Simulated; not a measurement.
# AlH4NOTe: rigid torsion scan

The task is a rigid torsion scan, for AlH4NOTe.

Computed with an electronic-structure code through its Python package. Level of theory: B3LYP/def2-SVP.

### 1 The system

Bond lengths: N1–Al2 1.851 Å, Al2–O3 1.807 Å, Al2–Te4 2.550 Å, N1–H5 1.096 Å, N1–H6 1.074 Å, O3–H7 1.031 Å, Te4–H8 1.743 Å. Angles: N1–Al2–O3 119.0°, N1–Al2–Te4 122.1°, O3–Al2–Te4 119.0°, Al2–N1–H5 108.2°, Al2–N1–H6 110.3°, H5–N1–H6 103.1°, Al2–O3–H7 106.6°, Al2–Te4–H8 90.3°.

The script holds or builds the structure itself.

### 2 The code

File alh4note.py:

```python
"""Energy of AlH4NOTe as one group turns about a bond."""

import warnings

import dft as az
from ase import Atoms

BASIS = "def2-SVP"
FUNCTIONAL = "b3lyp"
FORCE_TOL = 0.02


def main() -> None:
    warnings.simplefilter("ignore", az.DeckWarning)

    atoms = Atoms(["N", "Al", "O", "Te", "H", "H", "H", "H"], positions=[
        (-0.3034, 1.6138, -0.2096),
        (0.3395, -0.1009, 0.0603),
        (2.1038, -0.4189, -0.164),
        (-1.1851, -2.0255, 0.7475),
        (-1.0876, 1.5688, -0.9737),
        (-0.8322, 1.9542, 0.6616),
        (2.5506, -0.2555, 0.7505),
        (-1.4936, -2.3931, -0.9285),
    ])

    # relax first, so that the scan starts from a minimum
    first = (
        az.Crystal.molecule_from_ase(atoms).calculation()
        .basis(gaussian=BASIS)
        .functional(FUNCTIONAL)
        .relax(force_tolerance=FORCE_TOL, max_steps=80)
    )
    atoms.positions = first.run(threads=1).report["positions_ang"]

    start = atoms.get_dihedral(0, 1, 2, 6)
    energies = {}
    for turn in range(0, 360, 30):
        turned = atoms.copy()
        turned.set_dihedral(0, 1, 2, 6, start + turn, indices=[2, 6])
        job = az.Crystal.molecule_from_ase(turned).calculation().basis(gaussian=BASIS).functional(FUNCTIONAL)
        energies[round((start + turn) % 360)] = job.run(threads=1).report["free_energy_ev"]
    floor = min(energies.values())
    print("dihedral N0-Al1-O2-H6 (deg)   E - E(min) (kcal/mol)")
    for angle, e in sorted(energies.items()):
        print(f"{angle:8d} {23.060548 * (e - floor):14.3f}  " + "#" * int(30 * (e - floor) / max(max(energies.values()) - floor, 1e-9)))


if __name__ == "__main__":
    main()
```

### 3 What the engine is handed

The package turns the script's settings into the engine's input (first run):

```yaml
crystal:
  periodic: [false, false, false]
  atoms:
    - { symbol: "N", position_ang: [-0.3034, 1.6138, -0.2096] }
    - { symbol: Al, position_ang: [0.3395, -0.1009, 0.0603] }
    - { symbol: O, position_ang: [2.1038, -0.4189, -0.164] }
    - { symbol: Te, position_ang: [-1.1851, -2.0255, 0.7475] }
    - { symbol: H, position_ang: [-1.0876, 1.5688, -0.9737] }
    - { symbol: H, position_ang: [-0.8322, 1.9542, 0.6616] }
    - { symbol: H, position_ang: [2.5506, -0.2555, 0.7505] }
    - { symbol: H, position_ang: [-1.4936, -2.3931, -0.9285] }
basis:
  gaussian:
    orbitals: def2-SVP
hamiltonian:
  xc: b3lyp
relax:
  f_tol: 0.02
  max_steps: 80
```

### 4 Running it

The run is started by

```bash
$ python alh4note.py
```

Output:

```text
dihedral N0-Al1-O2-H6 (deg)   E - E(min) (kcal/mol)
       0          0.000
      30          0.278  ######
      60          0.853  #####################
      90          1.191  ##############################
     120          1.026  #########################
     150          0.627  ###############
     180          0.433  ##########
     210          0.627  ###############
     240          1.026  #########################
     270          1.190  #############################
     300          0.850  #####################
     330          0.275  ######
```

It took 2 min on 1 thread of Arm Neoverse V2, shared host; peak memory 0.27 GiB.

### 5 The relaxation of run 0, step by step

Step by step:

```
step  energy from step 1 (eV)  largest force component (eV/Å)
   1                   0.0000                          2.7281
   2                  -0.3097                          1.3135
   3                  -0.4449                          1.2725
   4                  -0.5628                          1.4781
   5                  -0.7453                          0.8875
   6                  -0.8785                          0.5200
   7                  -0.9887                          0.4098
   8                  -1.0584                          0.3753
   9                  -1.1101                          0.1682
  10                  -1.1351                          0.1556
  11                  -1.1310                          0.5558
  12                  -1.1508                          0.1150
  13                  -1.1593                          0.0432
  14                  -1.1645                          0.1682
  15                  -1.1663                          0.0412
  16                  -1.1654                          0.0964
  17                  -1.1670                          0.0137
  18                  -1.1671                          0.0296
  19                  -1.1670                          0.0246
  20                  -1.1672                          0.0036
```

Step 1 is the start. Steps 11, 16, 19 were tried and not accepted.

Before: Bond lengths: N1–Al2 1.851 Å, Al2–O3 1.807 Å, Al2–Te4 2.550 Å, N1–H5 1.096 Å, N1–H6 1.074 Å, O3–H7 1.031 Å, Te4–H8 1.743 Å. Angles: N1–Al2–O3 119.0°, N1–Al2–Te4 122.1°, O3–Al2–Te4 119.0°, Al2–N1–H5 108.2°, Al2–N1–H6 110.3°, H5–N1–H6 103.1°, Al2–O3–H7 106.6°, Al2–Te4–H8 90.3°.

After: Bond lengths: N1–Al2 1.772 Å, Al2–O3 1.703 Å, Al2–Te4 2.544 Å, N1–H5 1.016 Å, N1–H6 1.015 Å, O3–H7 0.960 Å, Te4–H8 1.674 Å. Angles: N1–Al2–O3 123.8°, N1–Al2–Te4 122.5°, O3–Al2–Te4 113.7°, Al2–N1–H5 125.4°, Al2–N1–H6 124.8°, H5–N1–H6 109.8°, Al2–O3–H7 129.8°, Al2–Te4–H8 91.1°.

Run 0 is this relaxation; the runs after it count from 1.

### 6 The engine's runs

From the records of these 12 runs:

```
run  turn (°)  energy from run 1 (eV)  SCF cycles  CPU time (s)
  1         0                  0.0000          17           2.8
  2        30                  0.0120          17           2.8
  3        60                  0.0370          17           2.8
  4        90                  0.0517          18           2.8
  5       120                  0.0445          17           2.8
  6       150                  0.0272          19           2.8
  7       180                  0.0188          19           2.9
  8       210                  0.0272          19           2.9
  9       240                  0.0445          17           2.8
 10       270                  0.0516          18           2.8
 11       300                  0.0368          17           2.8
 12       330                  0.0119          17           2.8
```

### 7 Outcome

| quantity | value |
| --- | --- |
| runs compared | 12 |
| range of energy | 0.052 eV |
| lowest point, turn (°) | 0 |

In words: The lowest point lies at a turn of 0°, the highest 0.052 eV (5.0 kJ/mol) above it at 90°. The grid can miss the true lowest and highest points, and the rest of the molecule is held rigid. Run 0: The relaxation took 16 moves; the largest shift is 1.385 Å, of atom 8 (H). So large a move can change the bonding: the results belong to the relaxed structure. Caveats:
- The scan is rigid and the energies are electronic, in a modest basis. With rigid groups the curve can differ much from the relaxed path, the start wasn't checked as a minimum of this torsion, and equivalent turns needn't return to the same energy.
- def2 sets replace the cores of elements past krypton by effective core potentials.
- b3lyp holds the VWN-RPA fit, as in Gaussian; the form of ORCA and Turbomole is b3lyp5.
